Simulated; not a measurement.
# CH4Cl2Ge: molecular dynamics

The plan is to follow the molecule's vibrations and see whether its bonds hold. The start is relaxed first. Runs: 100 steps of 1 fs under a Nosé-Hoover thermostat at 1000 K; 100 steps of 0.25 fs under a Nosé-Hoover thermostat at 300 K; 100 steps of 0.5 fs at constant energy, with velocities drawn for 700 K. SMILES of the start: [CH3][GeH]([Cl])[Cl].

Method: RHF/def2-SVP.

## (1) Starting point

Bond lengths: Ge1–H2 1.550 Å, Ge1–Cl3 2.220 Å, Ge1–C4 1.959 Å, C4–H5 1.110 Å, C4–H6 1.110 Å, C4–H7 1.110 Å, Ge1–Cl8 2.218 Å. Angles: H2–Ge1–Cl3 109.5°, H2–Ge1–C4 109.5°, H2–Ge1–Cl8 109.5°, Cl3–Ge1–C4 109.5°, Cl3–Ge1–Cl8 109.5°, C4–Ge1–Cl8 109.5°, Ge1–C4–H5 109.5°, Ge1–C4–H6 109.5°, Ge1–C4–H7 109.5°, H5–C4–H6 109.4°, H5–C4–H7 109.4°, H6–C4–H7 109.4°.

Structure file:

```xyz
8

Ge    0.0000    0.0000    0.0000
H     0.0000    0.0000    1.5500
Cl    2.0935    0.0000   -0.7393
C    -0.9232    1.5994   -0.6527
H    -1.9758    1.3458   -0.8971
H    -0.9048    2.3840    0.1322
H    -0.4128    1.9760   -1.5636
Cl   -1.0456   -1.8115   -0.7393
```

## (2) Preparing the start

File input.yaml:

```yaml
crystal:
  periodic: [false, false, false]
  atoms:
    - { symbol: Ge, position_ang: [0.0, 0.0, 0.0] }
    - { symbol: H, position_ang: [0.0, 0.0, 1.55] }
    - { symbol: Cl, position_ang: [2.0935, 0.0, -0.7393] }
    - { symbol: C, position_ang: [-0.9232, 1.5994, -0.6527] }
    - { symbol: H, position_ang: [-1.9758, 1.3458, -0.8971] }
    - { symbol: H, position_ang: [-0.9048, 2.384, 0.1322] }
    - { symbol: H, position_ang: [-0.4128, 1.976, -1.5636] }
    - { symbol: Cl, position_ang: [-1.0456, -1.8115, -0.7393] }
basis:
  gaussian: { orbitals: def2-SVP }
hamiltonian:
  xc: hf
relax:
  f_tol: 0.02
  max_steps: 40
output:
  orbitals: {}
```

Started as:

```sh
$ dft run input.yaml --threads 2 --pin off --max-ram 3072MiB --backend cpu --events-out ev --progress --plain --runs-dir out
```

What it wrote, cut to the lines that bear on the results:

```text
Warning: RAYON_NUM_THREADS=2 ignored (pool sized by the plan → 2); use --threads N
[...]
Functional definition: HF
[...]
1055 factors; integrals over basis functions are off by at most 3.7e-4 eV
[...]
mean field -82561.45193932 eV, -3034.0773966080 hartree, gradient 1.4e-5 eV, S^2 0.000000; 0 other end points of the search recorded, 0 dependent functions left out
[...]
reference -82561.45193932 eV, -3034.0773966080 hartree; 38, 38 occupied and 64, 64 virtual orbitals, 1055 factors
relax step   1: F+E_penalty+E_count = -82561.45193932 eV  Δ(F+E_penalty+E_count) = +0.000e0 eV  max|allowed force component| = 9.864e-1 eV/Å  Δτ_max = 0.0000 Å  (34 SCF iters, accepted)
[...]
relax step   4: F+E_penalty+E_count = -82561.59066881 eV  Δ(F+E_penalty+E_count) = -3.524e-3 eV  max|allowed force component| = 2.181e-2 eV/Å  Δτ_max = 0.0292 Å  (34 SCF iters, accepted)
[...]
relax step   7: F+E_penalty+E_count = -82561.60738115 eV  Δ(F+E_penalty+E_count) = -5.844e-3 eV  max|allowed force component| = 1.965e-2 eV/Å  Δτ_max = 0.0976 Å  (32 SCF iters, accepted)
[...]
relax step  10: F+E_penalty+E_count = -82561.61167338 eV  Δ(F+E_penalty+E_count) = -8.084e-4 eV  max|allowed force component| = 3.887e-3 eV/Å  Δτ_max = 0.0323 Å  (35 SCF iters, accepted)
[...]
relax step  11: F+E_penalty+E_count = -82561.61168009 eV  Δ(F+E_penalty+E_count) = -6.706e-6 eV  max|allowed force component| = 7.313e-2 eV/Å  Δτ_max = 0.0523 Å  (33 SCF iters, accepted)
[...]
relax step  12: F+E_penalty+E_count = -82561.61186307 eV  Δ(F+E_penalty+E_count) = -1.830e-4 eV  max|allowed force component| = 1.513e-2 eV/Å  Δτ_max = 0.0116 Å  (26 SCF iters, accepted)
1055 factors; integrals over basis functions are off by at most 3.8e-4 eV
[...]
mean field -82561.61186307 eV, -3034.0832736975 hartree, gradient 1.1e-5 eV, S^2 0.000000; 1 other end points of the search recorded, 0 dependent functions left out
[...]
reference -82561.61186307 eV, -3034.0832736975 hartree; 38, 38 occupied and 64, 64 virtual orbitals, 1055 factors
Total energy: -82561.61186307 eV, -3034.0832736975 hartree
Atom 0 at    -0.036995     0.020976     0.027857 Å, force     0.012787    -0.015134    -0.007817 eV/Å
Atom 1 at    -0.147834    -0.216423     1.525754 Å, force    -0.001510     0.001898     0.004143 eV/Å
Atom 2 at     2.067632     0.131703    -0.454993 Å, force     0.001333     0.012519     0.004485 eV/Å
Atom 3 at    -0.928064     1.595716    -0.660790 Å, force    -0.004272     0.004717    -0.005189 eV/Å
Atom 4 at    -1.996684     1.542183    -0.449056 Å, force     0.008753     0.000263    -0.001076 eV/Å
Atom 5 at    -0.515047     2.491418    -0.195341 Å, force    -0.002996    -0.005465    -0.002974 eV/Å
Atom 6 at    -0.783164     1.657436    -1.739074 Å, force    -0.000375     0.000355     0.007549 eV/Å
Atom 7 at    -0.828544    -1.729309    -0.964157 Å, force    -0.013721     0.000848     0.000878 eV/Å
Dipole moment:    -0.340720     0.469107     0.222361 e Å
```

It took 34 s on 2 threads of Arm Neoverse N1, shared host; peak memory 0.22 GiB.

Relaxation path:

| step | energy from step 1 (eV) | largest force component (eV/Å) |
| --- | --- | --- |
| 1 | 0.0000 | 0.9864 |
| 2 | -0.1005 | 0.3452 |
| 3 | -0.1352 | 0.1434 |
| 4 | -0.1387 | 0.0218 |
| 5 | -0.1496 | 0.0733 |
| 6x | -0.1248 | 0.8315 |
| 7 | -0.1554 | 0.0196 |
| 8 | -0.1564 | 0.2452 |
| 9 | -0.1589 | 0.0398 |
| 10 | -0.1597 | 0.0039 |
| 11 | -0.1597 | 0.0731 |
| 12 | -0.1599 | 0.0151 |

Step 1 is the start. 1 step was tried and not accepted (marked x).

After: Bond lengths: Ge1–H2 1.521 Å, Ge1–Cl3 2.162 Å, Ge1–C4 1.936 Å, C4–H5 1.091 Å, C4–H6 1.091 Å, C4–H7 1.090 Å, Ge1–Cl8 2.162 Å. Angles: H2–Ge1–Cl3 107.4°, H2–Ge1–C4 116.3°, H2–Ge1–Cl8 107.4°, Cl3–Ge1–C4 109.1°, Cl3–Ge1–Cl8 107.2°, C4–Ge1–Cl8 109.1°, Ge1–C4–H5 110.0°, Ge1–C4–H6 110.0°, Ge1–C4–H7 109.7°, H5–C4–H6 109.2°, H5–C4–H7 109.0°, H6–C4–H7 109.0°.

## (3) Run 1

100 steps of 1 fs under a Nosé-Hoover thermostat at 1000 K, from the relaxed start. H is given a mass of 2.014 u.

File input.yaml:

```yaml
crystal:
  periodic: [false, false, false]
  atoms:
    - { symbol: Ge, position_ang: [-0.036995, 0.020976, 0.027857] }
    - { symbol: H, position_ang: [-0.147834, -0.216423, 1.525754] }
    - { symbol: Cl, position_ang: [2.067632, 0.131703, -0.454993] }
    - { symbol: C, position_ang: [-0.928064, 1.595716, -0.66079] }
    - { symbol: H, position_ang: [-1.996684, 1.542183, -0.449056] }
    - { symbol: H, position_ang: [-0.515047, 2.491418, -0.195341] }
    - { symbol: H, position_ang: [-0.783164, 1.657436, -1.739074] }
    - { symbol: Cl, position_ang: [-0.828544, -1.729309, -0.964157] }
basis:
  gaussian: { orbitals: def2-SVP }
hamiltonian:
  xc: hf
md:
  timestep: 1.0
  n_steps: 100
  ensemble: nvt_nose_hoover
  temperature: 1000.0
  initial_velocities: maxwell_boltzmann
  seed: 427761
  masses: [{ species: H, mass: 2.014 }]
```

Started as:

```sh
$ dft run input.yaml --threads 2 --pin off --max-ram 3072MiB --backend cpu --events-out ev --progress --plain --runs-dir out
```

What it wrote, cut to the lines that bear on the results:

```text
Warning: RAYON_NUM_THREADS=2 ignored (pool sized by the plan → 2); use --threads N
[...]
[... 1 set-up line as earlier in the session ...]
[...]
1055 factors; integrals over basis functions are off by at most 3.6e-4 eV
[...]
mean field -82561.61186865 eV, -3034.0832739022 hartree, gradient 1.6e-5 eV, S^2 0.000000; 0 other end points of the search recorded, 0 dependent functions left out
[...]
reference -82561.61186865 eV, -3034.0832739022 hartree; 38, 38 occupied and 64, 64 virtual orbitals, 1055 factors
md step     0: t =     0.00 fs  T =  1000.0 K  F+E_penalty+E_count = -82561.61186865 eV  E_kin = 0.775560 eV  conserved = -82560.83630865 eV  (33 SCF iters)
[...]
md step    12: t =    12.00 fs  T =   388.0 K  F+E_penalty+E_count = -82561.12977043 eV  E_kin = 0.300930 eV  conserved = -82560.83019847 eV  (33 SCF iters)
[...]
md step    24: t =    24.00 fs  T =   586.9 K  F+E_penalty+E_count = -82561.27902937 eV  E_kin = 0.455206 eV  conserved = -82560.83168292 eV  (32 SCF iters)
[...]
md step    36: t =    36.00 fs  T =   591.6 K  F+E_penalty+E_count = -82561.26986578 eV  E_kin = 0.458826 eV  conserved = -82560.83374244 eV  (34 SCF iters)
[...]
md step    48: t =    48.00 fs  T =   370.7 K  F+E_penalty+E_count = -82561.07848799 eV  E_kin = 0.287488 eV  conserved = -82560.83043695 eV  (34 SCF iters)
md step    49: t =    49.00 fs  T =   384.6 K  F+E_penalty+E_count = -82561.08863362 eV  E_kin = 0.298290 eV  conserved = -82560.83114918 eV  (34 SCF iters)
```

## (4) The output, continued: dynamics from the start

Output, continued, cut to the lines that bear on the results:

```text
md step    50: t =    50.00 fs  T =   409.8 K  F+E_penalty+E_count = -82561.10792228 eV  E_kin = 0.317810 eV  conserved = -82560.83240090 eV  (35 SCF iters)
[...]
md step    62: t =    62.00 fs  T =   399.7 K  F+E_penalty+E_count = -82561.07712138 eV  E_kin = 0.309970 eV  conserved = -82560.83045898 eV  (35 SCF iters)
[...]
md step    74: t =    74.00 fs  T =   635.1 K  F+E_penalty+E_count = -82561.22679499 eV  E_kin = 0.492528 eV  conserved = -82560.83391824 eV  (33 SCF iters)
[...]
md step    86: t =    86.00 fs  T =   677.1 K  F+E_penalty+E_count = -82561.20679527 eV  E_kin = 0.525101 eV  conserved = -82560.82942948 eV  (34 SCF iters)
[...]
md step    98: t =    98.00 fs  T =   686.0 K  F+E_penalty+E_count = -82561.14623252 eV  E_kin = 0.532018 eV  conserved = -82560.83031031 eV  (32 SCF iters)
[...]
md step   100: t =   100.00 fs  T =   518.6 K  F+E_penalty+E_count = -82561.00483791 eV  E_kin = 0.402222 eV  conserved = -82560.82699809 eV  (34 SCF iters)
Total energy: -82561.00483791 eV, -3034.0609659342 hartree
Atom 0 at    -0.051043    -0.006606     0.018235 Å, force     1.067217     1.687294     0.685463 eV/Å
Atom 1 at    -0.199623    -0.476168     1.425280 Å, force    -0.072112     0.433310     0.837084 eV/Å
Atom 2 at     2.027188     0.137439    -0.404184 Å, force     1.025036    -0.006260    -0.062297 eV/Å
Atom 3 at    -0.883745     1.572621    -0.718303 Å, force     2.044065    -1.146525    -0.977890 eV/Å
Atom 4 at    -1.292090     2.071291     0.065677 Å, force    -1.663904     1.867931     2.436692 eV/Å
Atom 5 at    -0.225392     2.267257    -1.261030 Å, force    -0.223630    -0.699361    -0.043808 eV/Å
Atom 6 at    -1.635849     1.097528    -1.287456 Å, force    -1.079770     0.224769    -1.186958 eV/Å
Atom 7 at    -0.779435    -1.641468    -0.964415 Å, force    -1.096901    -2.361157    -1.688286 eV/Å
Dipole moment:    -0.387073     0.403156     0.206097 e Å
```

It took 4.3 min on 2 threads of Arm Neoverse N1, shared host; peak memory 0.22 GiB.

## (5) Frames and traces

The trajectory, every 4 steps (energies from step 0):

| time (fs) | T (K) | potential energy change (meV/atom) | conserved energy change (meV/atom) |
| --- | --- | --- | --- |
| 0.0 | 1000 | 0.0 | 0.00 |
| 4.0 | 703 | 29.7 | 0.83 |
| 8.0 | 650 | 34.1 | 0.14 |
| 12.0 | 388 | 60.3 | 0.76 |
| 16.0 | 387 | 60.4 | 0.60 |
| 20.0 | 437 | 55.8 | 0.65 |
| 24.0 | 587 | 41.6 | 0.58 |
| 28.0 | 687 | 32.1 | 0.25 |
| 32.0 | 565 | 45.1 | 0.70 |
| 36.0 | 592 | 42.8 | 0.32 |
| 40.0 | 459 | 56.7 | 0.71 |
| 44.0 | 477 | 55.4 | 0.48 |
| 48.0 | 371 | 66.7 | 0.73 |
| 52.0 | 416 | 62.8 | 0.47 |
| 56.0 | 355 | 69.7 | 0.64 |
| 60.0 | 421 | 64.0 | 0.46 |
| 64.0 | 438 | 63.7 | 0.69 |
| 68.0 | 588 | 50.2 | 0.36 |
| 72.0 | 566 | 54.3 | 0.68 |
| 76.0 | 553 | 57.5 | 0.72 |
| 80.0 | 601 | 54.4 | 0.67 |
| 84.0 | 628 | 54.3 | 0.84 |
| 88.0 | 855 | 34.1 | 0.13 |
| 92.0 | 725 | 50.3 | 1.00 |
| 96.0 | 907 | 34.7 | 0.07 |
| 100.0 | 519 | 75.9 | 1.16 |

time (fs), T (K) and a bar:
```
      0.0       1000 ##############################
      4.0        703 #################
      9.0        560 ##########
     13.0        439 #####
     17.0        337 
     22.0        598 ############
     26.0        596 ############
     30.0        645 ##############
     35.0        583 ###########
     39.0        467 ######
     43.0        494 #######
     48.0        371 ##
     52.0        416 ####
     57.0        360 #
     61.0        410 ###
     65.0        483 #######
     70.0        538 #########
     74.0        635 #############
     78.0        501 #######
     83.0        682 ################
     87.0        784 ####################
     91.0        745 ##################
     96.0        907 ##########################
    100.0        519 ########
```

## (6) Positions and forces

Extended XYZ, with forces in eV/Å:

```xyz
8
time_fs=12.0 T=388 dE=0.4821
Ge   -0.047   -0.028   -0.015    0.787    3.090    0.788
H    -0.076    0.124    1.507   -0.329   -0.804    0.015
Cl    2.042    0.172   -0.423    0.794   -0.324   -0.282
C    -0.841    1.656   -0.643   -1.887   -3.306    0.215
H    -1.836    1.556   -0.206   -0.266    0.477   -0.025
H    -0.369    2.466   -0.223    1.381    2.027    0.933
H    -0.977    1.726   -1.692    0.166    0.198   -1.157
Cl   -0.821   -1.712   -0.929   -0.646   -1.359   -0.486
8
time_fs=25.0 T=568 dE=0.3506
Ge   -0.044   -0.025   -0.044   -0.279    1.599    1.619
H    -0.205   -0.040    1.509    0.092   -0.411   -0.616
Cl    2.045    0.203   -0.400    0.670   -0.257   -0.261
C    -0.841    1.641   -0.608   -1.881   -1.434    0.311
H    -1.750    1.843   -0.028    0.098   -0.200   -0.212
H    -0.145    2.341   -0.332    1.967    2.065    0.912
H    -1.030    1.812   -1.638   -0.299   -0.267   -1.184
Cl   -0.839   -1.748   -0.911   -0.368   -1.095   -0.570
8
time_fs=38.0 T=513 dE=0.4082
Ge   -0.045    0.009   -0.046   -0.799   -1.020    0.174
H    -0.285   -0.477    1.346    0.274    0.401    0.841
Cl    2.077    0.222   -0.388   -0.060   -0.154   -0.135
C    -0.839    1.691   -0.579   -1.760   -1.239    0.343
H    -1.682    2.059    0.050    0.670   -0.554   -0.466
H     0.004    2.277   -0.435    1.501    1.958    0.047
H    -1.117    1.667   -1.623   -0.094    0.145   -0.270
Cl   -0.872   -1.830   -0.919    0.267    0.463   -0.533
8
time_fs=50.0 T=410 dE=0.5039
Ge   -0.059    0.024   -0.034    0.704   -1.718    0.736
H    -0.157   -0.570    1.397   -0.031    0.864   -0.308
Cl    2.106    0.232   -0.384   -0.551   -0.276   -0.130
C    -0.780    1.736   -0.577   -2.195    0.462   -0.105
H    -1.615    2.078    0.134    1.280   -0.616   -1.105
H    -0.034    2.540   -0.649   -0.018   -0.581    0.145
H    -1.236    1.579   -1.586    0.313    0.322    0.814
Cl   -0.893   -1.891   -0.947    0.498    1.543   -0.047
8
time_fs=62.0 T=400 dE=0.5347
Ge   -0.063    0.012   -0.015    1.024   -0.185   -0.705
H    -0.057   -0.212    1.482   -0.415   -0.186    0.078
Cl    2.115    0.232   -0.384   -0.638   -0.418   -0.139
C    -0.784    1.754   -0.611   -1.649    0.399   -0.095
H    -1.519    2.049    0.217    1.134   -0.126   -1.259
H    -0.032    2.586   -0.803   -0.797   -1.502    0.518
H    -1.400    1.610   -1.543    0.675    0.214    0.922
Cl   -0.896   -1.896   -0.976    0.666    1.804    0.680
8
time_fs=75.0 T=606 dE=0.4129
Ge   -0.049   -0.005   -0.004   -0.610    0.486   -0.667
H    -0.203    0.060    1.504    0.052   -0.703    0.145
Cl    2.096    0.213   -0.390   -0.479   -0.355   -0.019
C    -0.881    1.672   -0.646    0.906    0.998    0.169
H    -1.371    2.178    0.228    0.126   -0.705   -0.850
H     0.057    2.280   -0.818   -1.266   -0.422   -0.271
H    -1.545    1.685   -1.544    0.708   -0.214    0.840
Cl   -0.870   -1.825   -0.982    0.563    0.915    0.651
8
time_fs=88.0 T=855 dE=0.2725
Ge   -0.045   -0.012   -0.002   -0.625    0.533    1.448
H    -0.331   -0.156    1.528    0.479   -0.128   -0.625
Cl    2.057    0.178   -0.398    0.213   -0.150    0.047
C    -0.896    1.575   -0.651    1.055    1.280   -1.436
H    -1.345    2.139    0.154   -0.026    0.186    0.290
H    -0.028    2.141   -1.076   -0.832   -0.009    0.549
H    -1.606    1.535   -1.484   -0.013   -0.626    0.292
Cl   -0.819   -1.711   -0.962   -0.252   -1.086   -0.566
8
time_fs=100.0 T=519 dE=0.6070
Ge   -0.051   -0.007    0.018    1.067    1.687    0.685
H    -0.200   -0.476    1.425   -0.072    0.433    0.837
Cl    2.027    0.137   -0.404    1.025   -0.006   -0.062
C    -0.884    1.573   -0.718    2.044   -1.147   -0.978
H    -1.292    2.071    0.066   -1.664    1.868    2.437
H    -0.225    2.267   -1.261   -0.224   -0.699   -0.044
H    -1.636    1.097   -1.288   -1.080    0.225   -1.187
Cl   -0.779   -1.641   -0.964   -1.097   -2.361   -1.688
```

Reading of run 1. Against a set 1000 K the second half averages 581 K, going from 410 to 519 K over that half; 55 meV/atom has gone into potential energy, and a thermostat that acts over some 100 fs has not made it up in 100 fs. The conserved energy strays from its start by at most 1.31 meV/atom, 2.4 % of the mean kinetic energy, fair for a step of 1 fs. The bonding pattern survives the run.

## (7) Run 2

100 steps of 0.25 fs under a Nosé-Hoover thermostat at 300 K, from the relaxed start.

input.yaml, as its differences from that of step 3:

```diff
@@ -16,8 +16,8 @@
 md:
-  timestep: 1.0
+  timestep: 0.25
   n_steps: 100
   ensemble: nvt_nose_hoover
-  temperature: 1000.0
+  temperature: 300.0
   initial_velocities: maxwell_boltzmann
-  seed: 427761
-  masses: [{ species: H, mass: 2.014 }]
+  seed: 888250
+  nose_hoover: { tau: 300.0, chain_length: 1 }
```

Started as:

```sh
$ dft run input.yaml --threads 2 --pin off --max-ram 3072MiB --backend cpu --events-out ev --progress --plain --runs-dir out
```

What it wrote, cut to the lines that bear on the results:

```text
Warning: RAYON_NUM_THREADS=2 ignored (pool sized by the plan → 2); use --threads N
[...]
[... 1 set-up line as earlier in the session ...]
[...]
1055 factors; integrals over basis functions are off by at most 3.6e-4 eV
[...]
mean field -82561.61186865 eV, -3034.0832739022 hartree, gradient 1.6e-5 eV, S^2 0.000000; 0 other end points of the search recorded, 0 dependent functions left out
[...]
reference -82561.61186865 eV, -3034.0832739022 hartree; 38, 38 occupied and 64, 64 virtual orbitals, 1055 factors
md step     0: t =     0.00 fs  T =   300.0 K  F+E_penalty+E_count = -82561.61186865 eV  E_kin = 0.232668 eV  conserved = -82561.37920065 eV  (33 SCF iters)
[...]
md step    12: t =     3.00 fs  T =   191.0 K  F+E_penalty+E_count = -82561.52712880 eV  E_kin = 0.148136 eV  conserved = -82561.37899413 eV  (25 SCF iters)
[...]
md step    24: t =     6.00 fs  T =   146.5 K  F+E_penalty+E_count = -82561.49267072 eV  E_kin = 0.113608 eV  conserved = -82561.37907398 eV  (26 SCF iters)
[...]
md step    36: t =     9.00 fs  T =   166.0 K  F+E_penalty+E_count = -82561.50777457 eV  E_kin = 0.128732 eV  conserved = -82561.37907240 eV  (27 SCF iters)
[...]
md step    48: t =    12.00 fs  T =   180.5 K  F+E_penalty+E_count = -82561.51894517 eV  E_kin = 0.139962 eV  conserved = -82561.37905214 eV  (26 SCF iters)
md step    49: t =    12.25 fs  T =   176.1 K  F+E_penalty+E_count = -82561.51554209 eV  E_kin = 0.136576 eV  conserved = -82561.37903871 eV  (26 SCF iters)
```

## (8) The output, continued: dynamics from the start

Output, continued, cut to the lines that bear on the results:

```text
md step    50: t =    12.50 fs  T =   172.2 K  F+E_penalty+E_count = -82561.51249203 eV  E_kin = 0.133539 eV  conserved = -82561.37902865 eV  (25 SCF iters)
[...]
md step    62: t =    15.50 fs  T =   165.7 K  F+E_penalty+E_count = -82561.50750814 eV  E_kin = 0.128539 eV  conserved = -82561.37909120 eV  (26 SCF iters)
[...]
md step    74: t =    18.50 fs  T =   181.2 K  F+E_penalty+E_count = -82561.51938157 eV  E_kin = 0.140547 eV  conserved = -82561.37901307 eV  (26 SCF iters)
[...]
md step    86: t =    21.50 fs  T =   222.6 K  F+E_penalty+E_count = -82561.55147390 eV  E_kin = 0.172609 eV  conserved = -82561.37913385 eV  (26 SCF iters)
[...]
md step    98: t =    24.50 fs  T =   123.6 K  F+E_penalty+E_count = -82561.47457332 eV  E_kin = 0.095872 eV  conserved = -82561.37904684 eV  (27 SCF iters)
[...]
md step   100: t =    25.00 fs  T =   113.9 K  F+E_penalty+E_count = -82561.46704562 eV  E_kin = 0.088337 eV  conserved = -82561.37906377 eV  (34 SCF iters)
Total energy: -82561.46704562 eV, -3034.0779517541 hartree
Atom 0 at    -0.052264     0.035898    -0.004184 Å, force    -0.412808     0.047793     0.317322 eV/Å
Atom 1 at    -0.220083    -0.137079     1.476227 Å, force     0.097904    -0.272729     0.507501 eV/Å
Atom 2 at     2.044812     0.102792    -0.454454 Å, force     0.207669     0.135672    -0.084313 eV/Å
Atom 3 at    -0.916205     1.674927    -0.571982 Å, force     0.706356     0.666233    -0.375793 eV/Å
Atom 4 at    -2.008025     1.704968    -0.438395 Å, force     0.384396    -0.324785    -0.513936 eV/Å
Atom 5 at    -0.521603     2.514605     0.029032 Å, force     0.026289    -0.500955    -0.078101 eV/Å
Atom 6 at    -0.542843     1.852181    -1.599320 Å, force    -0.889301     0.086048     0.321122 eV/Å
Atom 7 at    -0.782728    -1.770890    -0.938389 Å, force    -0.120503     0.162722    -0.093803 eV/Å
Dipole moment:    -0.314354     0.484052     0.178045 e Å
```

It took 4 min on 2 threads of Arm Neoverse N1, shared host; peak memory 0.22 GiB.

## (9) The trajectory

One step in 8; energies are changes from step 0:

| time (fs) | T (K) | potential energy change (meV/atom) | conserved energy change (meV/atom) |
| --- | --- | --- | --- |
| 0.0 | 300 | 0.0 | 0.00 |
| 2.0 | 232 | 6.6 | 0.02 |
| 4.0 | 170 | 12.6 | 0.02 |
| 6.0 | 146 | 14.9 | 0.02 |
| 8.0 | 137 | 15.9 | 0.03 |
| 10.0 | 193 | 10.3 | 0.01 |
| 12.0 | 180 | 11.6 | 0.02 |
| 14.0 | 164 | 13.2 | 0.02 |
| 16.0 | 163 | 13.3 | 0.02 |
| 18.0 | 166 | 13.0 | 0.03 |
| 20.0 | 233 | 6.6 | 0.00 |
| 22.0 | 205 | 9.2 | 0.01 |
| 24.0 | 135 | 16.1 | 0.02 |
| 25.0 | 114 | 18.1 | 0.02 |

time (fs), T (K) and a bar:
```
      0.0        300 ##############################
      1.0        279 ###########################
      2.2        220 #################
      3.2        184 ###########
      4.2        167 #########
      5.5        154 #######
      6.5        138 ####
      7.5        131 ###
      8.8        158 #######
      9.8        188 ############
     10.8        198 ##############
     12.0        180 ###########
     13.0        166 ########
     14.2        165 ########
     15.2        166 ########
     16.2        161 ########
     17.5        158 #######
     18.5        181 ###########
     19.5        219 #################
     20.8        237 ####################
     21.8        214 ################
     22.8        176 ##########
     24.0        135 ###
     25.0        114
```

(Continued in part 2 of 2.)
